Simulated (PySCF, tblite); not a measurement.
# C6H17ClO3SSc (+3), an ion with solvent molecules as drawn: NMR shifts and interaction energy, part 3 of 4

tblite 0.8.0 and PySCF 2.14.0. Atoms count from 0, parts from 1.

### Step 6. Interaction energy: M06-2X/6-31G*

The job: settings as JSON, then the geometry in Å.

```
{"job": {"kind": "inter", "xc": "M06-2X", "basis": "6-31G*", "scf": {"guess": "sap"}}, "charge": 3, "multiplicity": 1, "parts": [{"atoms": "0-0", "charge": 3, "multiplicity": 1}, {"atoms": "1-13", "charge": 0, "multiplicity": 1}, {"atoms": "14-15", "charge": 0, "multiplicity": 1}, {"atoms": "16-18", "charge": 0, "multiplicity": 1}, {"atoms": "19-28", "charge": 0, "multiplicity": 1}]}
Sc    33.449546    -8.662965   -25.211353
C     -5.271528     3.283831    -7.811295
C     -5.477591     4.258153    -8.988025
C     -6.697833     3.674420    -9.723924
O     -7.072522     2.501627    -8.987749
C     -6.334939     2.305913    -8.006979
H     -4.290432     2.795051    -7.800607
H     -5.356887     3.750886    -6.823449
H     -5.675682     5.270275    -8.641892
H     -4.604147     4.290068    -9.635573
H     -6.496269     3.358322   -10.751259
H     -7.568958     4.335771    -9.742336
H     -6.528696     1.441508    -7.375984
H     -9.859648     3.108796    18.720995
Cl    31.340556    -8.121167   -23.737021
H     30.329919    -7.852878   -23.023861
O    -10.145341     1.586017    18.885659
H    -10.798806     1.290897    19.528577
H    -10.317697     1.109731    18.066351
C     -9.207066     6.394625    19.667925
S     -8.627369     4.687580    19.669401
C     -7.135402     4.903275    18.667560
O     -9.631335     4.090491    18.606245
H     -8.501472     7.005660    20.222298
H     -9.302082     6.752326    18.646497
H    -10.175434     6.431334    20.160243
H     -7.390735     5.360265    17.715843
H     -6.684805     3.928891    18.500157
H     -6.435353     5.528577    19.214042
```

With the program's defaults for keys left out, this is: M06-2X/6-31G* interaction energy, counterpoise and uncorrected, gas phase.

Standard output:

```text
part 1, own basis, geometry of the cluster
final grid: 13040 points
cycle   1  E = -758.9047692065  dE = -3.979e-02  |g| = 1.032e-02  |ddm| = 4.978e-01
cycle   2  E = -758.9047830556  dE = -1.385e-05  |g| = 3.793e-04  |ddm| = 1.169e-02
cycle   3  E = -758.9047830912  dE = -3.562e-08  |g| = 1.339e-05  |ddm| = 4.121e-04
cycle   4  E = -758.9047830912  dE = -3.524e-11  |g| = 4.029e-07  |ddm| = 9.377e-06
converged SCF energy = -758.9047830912

part 2, own basis, geometry of the cluster
final grid: 99016 points
cycle   1  E = -225.4246902869  dE =  3.319e+00  |g| = 4.450e+00  |ddm| = 2.669e+01
cycle   2  E = -216.8099253992  dE =  8.615e+00  |g| = 7.082e+00  |ddm| = 2.735e+01
cycle   3  E = -229.2539482860  dE = -1.244e+01  |g| = 2.831e+00  |ddm| = 7.600e+00
cycle   4  E = -231.3383359461  dE = -2.084e+00  |g| = 1.556e+00  |ddm| = 5.082e+00
cycle   5  E = -231.2621145005  dE =  7.622e-02  |g| = 1.096e+00  |ddm| = 2.760e+00
cycle   6  E = -231.8473480223  dE = -5.852e-01  |g| = 5.045e-01  |ddm| = 2.523e+00
cycle   7  E = -231.4189956146  dE =  4.284e-01  |g| = 6.978e-01  |ddm| = 2.529e+00
cycle   8  E = -231.8772258017  dE = -4.582e-01  |g| = 3.807e-01  |ddm| = 2.516e+00
cycle   9  E = -231.4329560899  dE =  4.443e-01  |g| = 6.563e-01  |ddm| = 2.526e+00
cycle  10  E = -231.4569367679  dE = -2.398e-02  |g| = 5.895e-01  |ddm| = 1.404e-01
[... 60 cycles left out ...]
cycle  71  E = -231.4227788695  dE = -1.916e-02  |g| = 6.858e-01  |ddm| = 8.978e-02
cycle  72  E = -231.8909228474  dE = -4.681e-01  |g| = 3.190e-01  |ddm| = 2.534e+00
cycle  73  E = -231.3439085501  dE =  5.470e-01  |g| = 8.680e-01  |ddm| = 2.519e+00
cycle  74  E = -231.3210697862  dE =  2.284e-02  |g| = 9.145e-01  |ddm| = 8.098e-02
cycle  75  E = -231.2848928817  dE =  3.618e-02  |g| = 9.820e-01  |ddm| = 1.341e-01
cycle  76  E = -231.2992998514  dE = -1.441e-02  |g| = 9.556e-01  |ddm| = 4.603e-02
cycle  77  E = -231.3196722945  dE = -2.037e-02  |g| = 9.166e-01  |ddm| = 6.898e-02
cycle  78  E = -231.8089915865  dE = -4.893e-01  |g| = 5.983e-01  |ddm| = 2.585e+00
cycle  79  E = -231.2640915820  dE =  5.449e-01  |g| = 1.020e+00  |ddm| = 2.620e+00
cycle  80  E = -231.3188249343  dE = -5.473e-02  |g| = 9.194e-01  |ddm| = 1.950e-01
SCF not converged, last energy = -231.3188249343

part 3, own basis, geometry of the cluster
final grid: 17120 points
cycle   1  E = -460.7458138365  dE = -2.594e-02  |g| = 1.561e-01  |ddm| = 4.936e-01
cycle   2  E = -460.7506710572  dE = -4.857e-03  |g| = 7.713e-02  |ddm| = 2.338e-01
cycle   3  E = -460.7522367580  dE = -1.566e-03  |g| = 1.808e-03  |ddm| = 8.058e-02
cycle   4  E = -460.7522377375  dE = -9.795e-07  |g| = 3.016e-04  |ddm| = 2.906e-03
cycle   5  E = -460.7522377664  dE = -2.893e-08  |g| = 1.807e-05  |ddm| = 4.641e-04
cycle   6  E = -460.7522377666  dE = -1.456e-10  |g| = 1.105e-06  |ddm| = 3.457e-05
converged SCF energy = -460.7522377666

part 4, own basis, geometry of the cluster
final grid: 21952 points
cycle   1  E = -76.1298404844  dE =  1.091e-02  |g| = 1.152e+00  |ddm| = 1.429e+00
cycle   2  E = -76.1136304921  dE =  1.621e-02  |g| = 1.204e+00  |ddm| = 1.397e+00
cycle   3  E = -76.3719644212  dE = -2.583e-01  |g| = 2.317e-02  |ddm| = 6.741e-01
cycle   4  E = -76.3720522873  dE = -8.787e-05  |g| = 2.240e-03  |ddm| = 1.171e-02
cycle   5  E = -76.3720533278  dE = -1.041e-06  |g| = 3.040e-04  |ddm| = 1.565e-03
cycle   6  E = -76.3720533532  dE = -2.546e-08  |g| = 4.776e-05  |ddm| = 3.231e-04
cycle   7  E = -76.3720533547  dE = -1.512e-09  |g| = 4.548e-06  |ddm| = 1.159e-04
cycle   8  E = -76.3720533548  dE = -1.387e-11  |g| = 6.012e-07  |ddm| = 1.172e-05
converged SCF energy = -76.3720533548

part 5, own basis, geometry of the cluster
final grid: 77608 points
cycle   1  E = -550.9363777504  dE =  6.496e-02  |g| = 2.638e+00  |ddm| = 5.246e+00
cycle   2  E = -544.2291598314  dE =  6.707e+00  |g| = 5.190e+00  |ddm| = 6.915e+00
cycle   3  E = -552.6521464397  dE = -8.423e+00  |g| = 1.343e+00  |ddm| = 6.157e+00
cycle   4  E = -553.0326335927  dE = -3.805e-01  |g| = 3.052e-01  |ddm| = 1.525e+00
cycle   5  E = -553.0514906373  dE = -1.886e-02  |g| = 5.725e-02  |ddm| = 2.803e-01
cycle   6  E = -553.0522626273  dE = -7.720e-04  |g| = 2.020e-02  |ddm| = 8.658e-02
cycle   7  E = -553.0523647824  dE = -1.022e-04  |g| = 4.495e-03  |ddm| = 2.851e-02
cycle   8  E = -553.0523715916  dE = -6.809e-06  |g| = 1.596e-03  |ddm| = 1.252e-02
cycle   9  E = -553.0523723894  dE = -7.978e-07  |g| = 3.970e-04  |ddm| = 2.405e-03
cycle  10  E = -553.0523724617  dE = -7.232e-08  |g| = 2.250e-04  |ddm| = 8.812e-04
cycle  11  E = -553.0523724897  dE = -2.801e-08  |g| = 5.015e-05  |ddm| = 6.704e-04
cycle  12  E = -553.0523724912  dE = -1.502e-09  |g| = 1.126e-05  |ddm| = 1.479e-04
cycle  13  E = -553.0523724914  dE = -1.401e-10  |g| = 3.473e-06  |ddm| = 5.589e-05
converged SCF energy = -553.0523724914

part 1, own basis, relaxed alone: E = -758.9047830912 (as before)

part 2, own basis, relaxed alone
final grid: 99016 points
cycle   1  E = -229.4546350401  dE =  3.217e-01  |g| = 3.220e+00  |ddm| = 8.345e+00
cycle   2  E = -229.4430224007  dE =  1.161e-02  |g| = 3.491e+00  |ddm| = 8.046e+00
cycle   3  E = -232.2924967239  dE = -2.849e+00  |g| = 4.276e-01  |ddm| = 2.518e+00
cycle   4  E = -232.3107787401  dE = -1.828e-02  |g| = 3.524e-01  |ddm| = 6.654e-01
cycle   5  E = -232.3341435165  dE = -2.336e-02  |g| = 2.463e-02  |ddm| = 3.029e-01
cycle   6  E = -232.3342713487  dE = -1.278e-04  |g| = 9.973e-03  |ddm| = 3.143e-02
cycle   7  E = -232.3342973745  dE = -2.603e-05  |g| = 2.443e-03  |ddm| = 1.164e-02
cycle   8  E = -232.3342990612  dE = -1.687e-06  |g| = 3.142e-04  |ddm| = 3.317e-03
cycle   9  E = -232.3342991171  dE = -5.594e-08  |g| = 4.837e-05  |ddm| = 9.425e-04
cycle  10  E = -232.3342991184  dE = -1.342e-09  |g| = 1.199e-05  |ddm| = 1.409e-04
cycle  11  E = -232.3342991185  dE = -6.099e-11  |g| = 4.857e-06  |ddm| = 3.060e-05
converged SCF energy = -232.3342991185

part 3, own basis, relaxed alone
final grid: 17120 points
cycle   1  E = -460.7462127692  dE = -2.510e-02  |g| = 1.535e-01  |ddm| = 4.834e-01
cycle   2  E = -460.7509016660  dE = -4.689e-03  |g| = 7.596e-02  |ddm| = 2.295e-01
cycle   3  E = -460.7524196446  dE = -1.518e-03  |g| = 1.845e-03  |ddm| = 7.930e-02
cycle   4  E = -460.7524206700  dE = -1.025e-06  |g| = 3.035e-04  |ddm| = 2.950e-03
cycle   5  E = -460.7524206995  dE = -2.947e-08  |g| = 1.799e-05  |ddm| = 4.683e-04
cycle   6  E = -460.7524206996  dE = -1.452e-10  |g| = 1.032e-06  |ddm| = 3.422e-05
converged SCF energy = -460.7524206996

part 4, own basis, relaxed alone
final grid: 21952 points
cycle   1  E = -76.1300443120  dE =  9.094e-03  |g| = 1.152e+00  |ddm| = 1.430e+00
cycle   2  E = -76.1159513203  dE =  1.409e-02  |g| = 1.199e+00  |ddm| = 1.393e+00
cycle   3  E = -76.3718699732  dE = -2.559e-01  |g| = 2.292e-02  |ddm| = 6.713e-01
cycle   4  E = -76.3719553592  dE = -8.539e-05  |g| = 2.231e-03  |ddm| = 1.162e-02
cycle   5  E = -76.3719563822  dE = -1.023e-06  |g| = 2.929e-04  |ddm| = 1.547e-03
cycle   6  E = -76.3719564056  dE = -2.346e-08  |g| = 4.603e-05  |ddm| = 3.119e-04
cycle   7  E = -76.3719564070  dE = -1.409e-09  |g| = 4.436e-06  |ddm| = 1.133e-04
cycle   8  E = -76.3719564071  dE = -1.330e-11  |g| = 5.710e-07  |ddm| = 1.163e-05
converged SCF energy = -76.3719564071

part 5, own basis, relaxed alone
final grid: 77608 points
cycle   1  E = -550.9205241251  dE =  1.055e-01  |g| = 2.624e+00  |ddm| = 5.234e+00
cycle   2  E = -545.1189056635  dE =  5.802e+00  |g| = 5.222e+00  |ddm| = 6.630e+00
cycle   3  E = -552.7774479230  dE = -7.659e+00  |g| = 1.144e+00  |ddm| = 5.602e+00
cycle   4  E = -553.0201293835  dE = -2.427e-01  |g| = 4.432e-01  |ddm| = 1.517e+00
cycle   5  E = -553.0575031914  dE = -3.737e-02  |g| = 5.851e-02  |ddm| = 3.557e-01
cycle   6  E = -553.0583063299  dE = -8.031e-04  |g| = 1.490e-02  |ddm| = 9.747e-02
cycle   7  E = -553.0583658987  dE = -5.957e-05  |g| = 2.795e-03  |ddm| = 2.197e-02
cycle   8  E = -553.0583689853  dE = -3.087e-06  |g| = 1.240e-03  |ddm| = 9.138e-03
cycle   9  E = -553.0583694364  dE = -4.511e-07  |g| = 2.330e-04  |ddm| = 1.928e-03
cycle  10  E = -553.0583694683  dE = -3.189e-08  |g| = 3.487e-05  |ddm| = 8.166e-04
cycle  11  E = -553.0583694691  dE = -7.356e-10  |g| = 9.401e-06  |ddm| = 1.357e-04
converged SCF energy = -553.0583694691
```

Run time: 42 s. Hardware: 1 thread of Arm Neoverse V1, shared host; peak memory 0.5 GiB.

Why it failed: The job runs 9 SCFs, and not all converged: the worst ends at a gradient of 9.2e-01 after 80 cycles. Cure: try a level shift, damping or a second-order solver. Numbers from the part that failed are no properties of the molecule.

The likelier root: H13 lies 26 Å from the rest of its part, so a closed-shell part as drawn is torn, and the parts need drawing anew.

[end of part 3 of 4]
